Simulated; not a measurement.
# Cr6O: from a guess to a relaxed structure, part 3 of 4

The task: take a trial cell of Cr6O to zero force and stress.

DFT PBE, scalar-relativistic, plane waves, PAW. Earlier steps stand in the parts before.

## Step 4: Full relaxation

The end of the coarse run is made exact in the group found at a tolerance of 0.06 Å and reduced to its primitive cell.

The input, input.yaml:

```yaml
crystal:
  lattice:
    - [5.4739521728, 0.0, 0.0]
    - [0.0, 5.4739521728, 0.0]
    - [0.0, 0.0, 5.4739521728]
  atoms:
    - { symbol: Cr, position: [0.148192813, 0.5, 0.5] }
    - { symbol: Cr, position: [0.5, 0.148192813, 0.5] }
    - { symbol: Cr, position: [0.851807187, 0.5, 0.5] }
    - { symbol: Cr, position: [0.5, 0.851807187, 0.5] }
    - { symbol: Cr, position: [0.5, 0.5, 0.148192813] }
    - { symbol: Cr, position: [0.5, 0.5, 0.851807187] }
    - { symbol: O, position: [0.0, 0.0, 0.0], spin: 1.6 }
basis:
  ecutwfc: 420
kpoints:
  mp_grid: { grid: [8, 8, 8] }
hamiltonian:
  xc: pbe
scf:
  occupations: { method: gaussian, width: 0.1 }
output:
  forces: true
  stress: true
  eigenvalues: true
  populations: true
magnetization:
  spin_polarized: true
relax:
  adjacent_minimum: "off"
  f_tol: 0.01
  max_steps: 80
  cell: { stress_tol: 0.05 }
```

On the command line:

```
> dft run input.yaml --threads 1 --pin off --max-ram 2048MiB --backend cpu --events-out ev --progress --plain --runs-dir out
```

Output:

```text
Warning: RAYON_NUM_THREADS=1 ignored (pool sized by the plan → 1); use --threads N
Engine: dft, x86_64-unknown-linux-gnu
Pseudopotentials: kind: paw
Pseudopotential: Cr, paw, valence charge 14, recommended cutoff 420 eV (normal), Cr.paw
Pseudopotential: O, paw, valence charge 6, recommended cutoff 420 eV (normal), O.paw
Functional definition: PBE
  parameter kappa = 0.804
  parameter beta = 0.06672455060314922
  exchange = pbe_x(kappa = kappa, mu = beta*pi^2/3)
  correlation = pbe_c(beta = beta)
Crystal: 7 atoms, lattice volume = 164.022 Å³
Basis set: ecut = 420 eV, 3191 PW (Γ), exchange–correlation on 80×80×80 points (8 copies of the dense FFT grid, shifted against one another)
Bands: 55, of which v1, the nominal top of the filled ones, is band 45 counted from 1 (44 counted from 0)
Symmetry: 48 space group operations
Space group: Pm-3m (ITA 221), of the structure as read, at distance tolerance 5.5e-5 Å
Magnetic group: BNS 221.92 (UNI 1594), of the structure as read, at distance tolerance 5.5e-5 Å
k-points: 35 of 512
Non-local potential: Cr, projectors of the file, l = 0: 3, l = 1: 2, l = 2: 3, l = 3: 1
Non-local potential: O, projectors of the file, l = 0: 2, l = 1: 2, l = 2: 1
PAW form: soft (Blöchl's): semilocal exchange-correlation on the pseudo side does not see the compensation charge
PAW one-centre angular grid: Cr, 590 points (default); XC on 64 Gauss nodes
PAW one-centre angular grid: O, 110 points (default); XC on 64 Gauss nodes
Starting moments: Σ|m| = 1.6 μB on 1 of 7 sites
Initial wavefunctions: pseudopotential atomic-orbital guess
Functional: x = pbe(κ = 0.804, μ = 0.2195149727645171), c = pbe(β = 0.06672455060314922)
SCF iter   1: F=—  HF=-20770.780623 eV  |F-HF|=—  |Δ(HF+E_count)|=         —  Δρ=1.51e-1 (↑1.51e-1 ↓8.14e-2)  dr2=1.76e2  dr2_m=2.01e0  M=0.269 μB ∫|m|=0.273 μB  β_m=0.30  ethr=3.10e-3  ⟨swp⟩=6.1  Hψ=13847  notcnv=0
Mixer restart at iter 1: flushing history
preconditioner: auto → Kerker (q_TF=auto, 2.469 Å⁻¹)  [metal: Δε(μ)=0.011 eV  Ē_g=4.128 eV  σ=0.100 eV  W_gap=0.06  n_scr=32 (ndim 8)  ℏωp=18.8 eV  f_vac=0.083  D(μ)=5.90/eV (n_scr^D=32)]
spin=Collinear: Kerker preconditioning applied to the charge; magnetization (m = ρ↑ − ρ↓) channel mixes plain (no charge-response kernel on spin).
SCF iter   2: F=—  HF=-20811.632758 eV  |F-HF|=—  |Δ(HF+E_count)|=    4.09e1  Δρ=4.26e-2 (↑3.95e-2 ↓4.26e-2)  dr2=8.65e0  dr2_m=1.60e0  M=2.321 μB ∫|m|=2.486 μB  β_m=0.31  ethr=3.10e-3  ⟨swp⟩=4.8  Hψ=12348  notcnv=1  defer=208
SCF iter   3: F=—  HF=-20812.900960 eV  |F-HF|=—  |Δ(HF+E_count)|=    1.27e0  Δρ=3.15e-2 (↑3.15e-2 ↓2.66e-2)  dr2=5.32e0  dr2_m=7.51e-1  M=2.335 μB ∫|m|=2.505 μB  β_m=0.59  ethr=3.10e-3  ⟨swp⟩=2.2  Hψ=5069  notcnv=0  defer=218
SCF iter   4: F=—  HF=-20814.956059 eV  |F-HF|=—  |Δ(HF+E_count)|=    2.06e0  Δρ=1.97e-2 (↑9.43e-3 ↓1.97e-2)  dr2=5.97e-1  dr2_m=2.21e-1  M=1.893 μB ∫|m|=2.129 μB  β_m=0.64  ethr=3.10e-3  ⟨swp⟩=2.5  Hψ=6109  notcnv=0  defer=223
SCF iter   5: F=—  HF=-20815.253656 eV  |F-HF|=—  |Δ(HF+E_count)|=   2.98e-1  Δρ=1.26e-2 (↑4.35e-3 ↓1.26e-2)  dr2=3.38e-1  dr2_m=8.25e-2  M=1.770 μB ∫|m|=2.007 μB  β_m=0.82  ethr=6.63e-4  ⟨swp⟩=2.7  Hψ=6715  notcnv=0  defer=210
SCF iter   6: F=—  HF=-20815.459036 eV  |F-HF|=—  |Δ(HF+E_count)|=   2.05e-1  Δρ=3.14e-3 (↑3.14e-3 ↓2.24e-3)  dr2=8.65e-2  dr2_m=1.73e-3  M=1.594 μB ∫|m|=1.826 μB  β_m=0.91  ethr=3.76e-4  ⟨swp⟩=2.7  Hψ=6270  notcnv=0  defer=207
SCF iter   7: F=—  HF=-20815.470823 eV  |F-HF|=—  |Δ(HF+E_count)|=         —  Δρ=3.70e-3 (↑2.76e-3 ↓3.70e-3)  dr2=8.33e-3  dr2_m=1.46e-2  M=1.679 μB ∫|m|=1.916 μB  β_m=0.91  ethr=9.61e-5  ⟨swp⟩=2.1  Hψ=5677  notcnv=0  defer=208
Mixer restart at iter 7: flushing history
SCF iter   8: F=—  HF=-20815.470910 eV  |F-HF|=—  |Δ(HF+E_count)|=   8.66e-5  Δρ=1.43e-3 (↑1.29e-3 ↓1.43e-3)  dr2=3.04e-3  dr2_m=2.17e-3  M=1.704 μB ∫|m|=1.952 μB  β_m=0.95  ethr=9.25e-6  ⟨swp⟩=2.5  Hψ=6624  notcnv=0  defer=209
SCF iter   9: F=—  HF=-20815.471980 eV  |F-HF|=—  |Δ(HF+E_count)|=   1.07e-3  Δρ=8.64e-4 (↑7.60e-4 ↓8.64e-4)  dr2=5.06e-3  dr2_m=8.46e-5  M=1.706 μB ∫|m|=1.962 μB  β_m=0.80  ethr=3.38e-6  ⟨swp⟩=2.1  Hψ=7155  notcnv=0  defer=208
SCF iter  10: F=—  HF=-20815.470622 eV  |F-HF|=—  |Δ(HF+E_count)|=   1.36e-3  Δρ=3.23e-4 (↑2.17e-4 ↓3.23e-4)  dr2=5.30e-4  dr2_m=4.75e-5  M=1.704 μB ∫|m|=1.962 μB  β_m=0.90  ethr=3.38e-6  ⟨swp⟩=2.1  Hψ=6350  notcnv=0  defer=208
SCF iter  11: F=—  HF=-20815.470903 eV  |F-HF|=—  |Δ(HF+E_count)|=   2.81e-4  Δρ=2.43e-4 (↑1.27e-4 ↓2.43e-4)  dr2=1.94e-4  dr2_m=3.55e-5  M=1.692 μB ∫|m|=1.950 μB  β_m=0.95  ethr=5.89e-7  ⟨swp⟩=2.0  Hψ=5320  notcnv=0  defer=208
SCF iter  12: F=—  HF=-20815.470937 eV  |F-HF|=—  |Δ(HF+E_count)|=   3.43e-5  Δρ=2.28e-4 (↑6.07e-5 ↓2.28e-4)  dr2=1.46e-4  dr2_m=2.02e-5  M=1.697 μB ∫|m|=1.955 μB  β_m=0.91  ethr=2.15e-7  ⟨swp⟩=2.4  Hψ=5389  notcnv=0  defer=208
SCF iter  13: F=—  HF=-20815.470984 eV  |F-HF|=—  |Δ(HF+E_count)|=   4.63e-5  Δρ=1.44e-4 (↑9.98e-5 ↓1.44e-4)  dr2=6.38e-5  dr2_m=1.91e-5  M=1.697 μB ∫|m|=1.955 μB  β_m=0.88  ethr=1.62e-7  ⟨swp⟩=2.1  Hψ=5187  notcnv=0  defer=208
SCF iter  14: F=—  HF=-20815.469983 eV  |F-HF|=—  |Δ(HF+E_count)|=   1.00e-3  Δρ=5.95e-5 (↑2.53e-5 ↓5.95e-5)  dr2=1.25e-5  dr2_m=2.12e-6  M=1.696 μB ∫|m|=1.954 μB  β_m=0.94  ethr=7.09e-8  ⟨swp⟩=2.0  Hψ=5050  notcnv=0  defer=208
SCF iter  15: F=—  HF=-20815.469984 eV  |F-HF|=—  |Δ(HF+E_count)|=   8.91e-7  Δρ=4.63e-6 (↑4.63e-6 ↓3.00e-6)  dr2=6.66e-8  dr2_m=5.80e-9  M=1.695 μB ∫|m|=1.953 μB  β_m=0.91  ethr=1.38e-8  ⟨swp⟩=2.1  Hψ=5019  notcnv=0  defer=208
iter 16 did not close the SCF: its close was put off until two iterations running show no level that it waits for move by more than its bar (scf_convergence_deferred on its scf_iter line)
SCF iter  16: F=-20815.469984 eV  HF=-20815.469984 eV  |F-HF|=7.00e-8  |Δ(HF+E_count)|=   9.89e-8  Δρ=4.30e-6 (↑1.92e-6 ↓4.30e-6)  dr2=8.89e-8  dr2_m=3.61e-9  M=1.695 μB ∫|m|=1.953 μB  β_m=0.95  ethr=7.39e-11  ⟨swp⟩=10.5  Hψ=16778  notcnv=0
iter 17 did not close the SCF: its close was put off until two iterations running show no level that it waits for move by more than its bar (scf_convergence_deferred on its scf_iter line)
SCF iter  17: F=-20815.469984 eV  HF=-20815.469984 eV  |F-HF|=1.39e-8  |Δ(HF+E_count)|=   4.28e-9  Δρ=2.05e-6 (↑5.04e-7 ↓2.05e-6)  dr2=1.70e-8  dr2_m=1.17e-9  M=1.695 μB ∫|m|=1.953 μB  β_m=0.98  ethr=7.39e-11  ⟨swp⟩=2.0  Hψ=10900  notcnv=0
SCF iter  18: F=-20815.469984 eV  HF=-20815.469984 eV  |F-HF|=9.82e-9  |Δ(HF+E_count)|=   1.07e-9  Δρ=1.68e-6 (↑1.88e-7 ↓1.68e-6)  dr2=1.09e-8  dr2_m=9.93e-10  M=1.695 μB ∫|m|=1.953 μB  ethr=1.89e-11  ⟨swp⟩=1.5  Hψ=8223  notcnv=0
SCF 1 converged in 18 iterations: F = -20815.469984 eV  dr2 = 1.09e-8
relax step   1: F+E_penalty+E_count = -20815.46998424 eV  Δ(F+E_penalty+E_count) = +0.000e0 eV  max|allowed force component| = 2.204e-2 eV/Å  Δτ_max = 0.0000 Å  P = -0.112 GPa  Ω = 164.022 Å³  (18 SCF iters, dr2 threshold 1.00e-7 eV, accepted)
[... 17 lines left out ...]
relax step   2: F+E_penalty+E_count = -20815.47032655 eV  Δ(F+E_penalty+E_count) = -3.423e-4 eV  max|allowed force component| = 2.250e-3 eV/Å  Δτ_max = 0.0002 Å  P = -0.019 GPa  Ω = 163.752 Å³  energy of the carried Pulay correction = +2.495e-4 eV  (9 SCF iters, dr2 threshold 3.12e-8 eV, accepted)
[... 17 lines left out ...]
relax step   3: F+E_penalty+E_count = -20815.47004033 eV  Δ(F+E_penalty+E_count) = +2.862e-4 eV  max|allowed force component| = 2.025e-3 eV/Å  Δτ_max = 0.0000 Å  P = -0.020 GPa  Ω = 163.752 Å³  stress off target by 2.04e-2 GPa  SCF on the basis re-selected at this cell (its energy is not comparable with the rows above)  (11 SCF iters)
basis re-selected at this cell: Δ(F+E_penalty+E_count) = +2.862e-4 eV, ΔP = -0.001 GPa vs the last step (what re-selecting the basis moved, of the pressure what is left beyond the Pulay correction that the steps carried, after the strain that the cell walked since its last selection, with what the two solves' SCF thresholds leave and, on support functions, any second-order correction that the steps lacked; it is no measure of the basis error at this ecutwfc). This SCF's stress stands 2.04e-2 GPa from its target on what of the cell is left free (relax.cell.stress_tol is 5.00e-2 GPa) and its largest allowed force component is 2.02e-3 eV/Å (relax.f_tol is 1.00e-2 eV/Å): within both
SCF converged after 11 iterations
Magnetization: 1.6918 μB (45.8459 up, 44.1541 down)
Absolute magnetization: 1.9512 μB (∫|ρ↑−ρ↓|, with the PAW one-centre terms)
Spin contamination: 0.2808 ħ² per cell (⟨S²⟩ above its minimum at these occupations)
Per-site moments (μB) at R_I (Å): [(0.03714541385464423, 0.6690753482420562), (0.03714541385464437, 0.6690753482420562), (0.03714541385464406, 0.6690753482420562), (0.037145413854644274, 0.6690753482420562), (0.037145413854644226, 0.6690753482420562), (0.03714541385464415, 0.6690753482420562), (1.455742634155268, 1.6304612220195032)]
Free energy (F): -20815.470040 eV
Harris-Foulkes:  -20815.470040 eV  (|F-HF|=3.64e-12)
Internal energy: -20815.419052 eV  (E = F + TS)
E sigma→0 (E₀):  -20815.444546 eV
Entropy (-TS):   -0.050988 eV (-7.284 meV/atom)
Fermi energy:    5.925568 eV
--- Per-component energies (eV) ---
  E_band       = -1964.496440
  E_kinetic    = 2248.855929
  E_local      = -15730.200043  (includes V_loc(G=0)·N_el)
  E_nonlocal   = 577.439675
  E_hartree    = 6816.751297
  E_xc         = -893.652703
  E_vxc        = -1138.386203  (∫ρ·V_xc dr)
  E_paw        = -7375.914488  (= ΣΔE_a)
  E_vpaw       = -1555.712722  (= ΣTr[D̂ρ^β])
  E_aug_tail   = 0.004439  (compensation charges beyond the density's cutoff)
  E_ewald      = -6458.703158
  E_smearing   = -0.050988  (= −TS)
  E_closure    = -0.000000  (closes the sum)
  Σ components = -20815.470040   (vs F -20815.470040, Δ=0.00e0)
--- Forces (eV/Å), atoms counted from 1 ---
  atom   1  Cr    -0.00202475    -0.00000000     0.00000000
  atom   2  Cr     0.00000000    -0.00202475     0.00000000
  atom   3  Cr     0.00202475     0.00000000     0.00000000
  atom   4  Cr    -0.00000000     0.00202475    -0.00000000
  atom   5  Cr     0.00000000     0.00000000    -0.00202475
  atom   6  Cr    -0.00000000    -0.00000000     0.00202475
  atom   7  O      0.00000000    -0.00000000     0.00000000
  max |Σ_I F_I| component: 2.28e-17 eV/Å
--- Stress (GPa, compression-positive) ---
       -0.020411       0.000000       0.000000
        0.000000      -0.020411       0.000000
        0.000000       0.000000      -0.020411
  P = ⅓ Tr σ = -0.0204 GPa (-0.204 kbar)
--- Band table (eV; the first three rows and the last of 70) ---
  k-point 0 ↑: bands = ["-66.4614", "-66.4295", "-66.4295", "-64.3283", "-64.3283", "-64.3283", "-39.7690", "-39.5734", "-39.5734", "-37.1511", "-37.1511", "-37.1511", "-37.1253", "-37.1253", "-37.1253", "-36.1010", "-36.1010", "-36.1010", "-35.9600", "-35.9600", "-35.9600", "-34.0306", "-34.0306", "-34.0306", "-11.1646", "1.2926", "2.2112", "2.5465", "2.5465", "2.5465", "3.3403", "3.3403", "3.3403", "3.5656", "3.5656", "3.5656", "3.8143", "3.8143", "4.7417", "4.7417", "4.9567", "4.9567", "4.9567", "6.2239", "6.3354", "6.9910", "6.9910", "6.9910", "7.0798", "7.0798", "7.0798", "7.3091", "7.3091", "7.3091", "7.8229"]
[... 3 lines left out ...]
--- Relaxed structure (2 steps of the walk, 2 accepted, 1 SCFs on fresh bases) ---
  F+E_penalty+E_count = -20815.47004033 eV   max|allowed force component| = 2.025e-3 eV/Å   (the final SCF, on the basis selected at the relaxed cell)
  cell:  # Å, volume = 163.7516 Å³
    - [5.470939233237098, -8.024708101613482e-36, 1.2037062152420224e-35]
    - [8.024708101613482e-36, 5.470939233237098, 0.0]
    - [4.012354050806741e-36, 0.0, 5.470939233237098]
  atoms:
    - { symbol: Cr, position: [0.14823787791035709, 0.5, 0.5] }
    - { symbol: Cr, position: [0.5, 0.14823787791035709, 0.5] }
    - { symbol: Cr, position: [0.851762122089643, 0.5, 0.5] }
    - { symbol: Cr, position: [0.5, 0.851762122089643, 0.5] }
    - { symbol: Cr, position: [0.5, 0.5, 0.14823787791035709] }
    - { symbol: Cr, position: [0.5, 0.5, 0.851762122089643] }
    - { symbol: O, position: [-1.0638831184835139e-34, 7.644042091466191e-36, -1.4147550047149897e-21] }
--- Löwdin populations: 7 sites ---
  site symbol       q [e]    m [muB]
     0     Cr     13.8490     0.0430
     1     Cr     13.8490     0.0430
     2     Cr     13.8490     0.0430
     3     Cr     13.8490     0.0430
     4     Cr     13.8490     0.0430
     5     Cr     13.8490     0.0430
     6      O      6.4092     1.4920
  spilling = 0.005517 (of n_electrons = 90.000000)
```

Run time: 1.9 min. Hardware: 1 thread of Intel Xeon 6975P-C (Granite Rapids), shared host; peak memory 0.84 GiB.

The steps of the relaxation:

```csv
step,E - E(step 1) (eV/cell),largest force component (eV/Å),pressure (GPa),volume (Å³)
1,0.0000,0.0220,-0.11,164.02
2,-0.0003,0.0022,-0.02,163.75
3,-0.0001,0.0020,-0.02,163.75
```

Step 1 is the start. Step 3 repeats the geometry before it on a plane-wave basis chosen anew for that cell, so its energy need not be comparable with the rows above.

|  | before | after | change |
| --- | --- | --- | --- |
| a (Å) | 5.474 | 5.471 | -0.1 % |
| b (Å) | 5.474 | 5.471 | -0.1 % |
| c (Å) | 5.474 | 5.471 | -0.1 % |
| volume (Å³/atom) | 23.43 | 23.39 | -0.2 % |
| shortest distance (Å) | 1.622 | 1.622 | 0.0 % |
| space group (0.01 Å) | Pm-3m | Pm-3m | same |

Forces and stress were held to the start's 48 operations: a distortion of lower symmetry was not tested.

By site:

```
atom  moment in the atom's sphere (μB)  Löwdin electrons
 Cr1                              0.04             13.85
 Cr2                              0.04             13.85
 Cr3                              0.04             13.85
 Cr4                              0.04             13.85
 Cr5                              0.04             13.85
 Cr6                              0.04             13.85
  O7                              1.46              6.41
```

The Löwdin counts miss 0.50 of the 90 electrons, which the atomic orbitals do not span, so they are no charges.

[end of part 3 of 4]
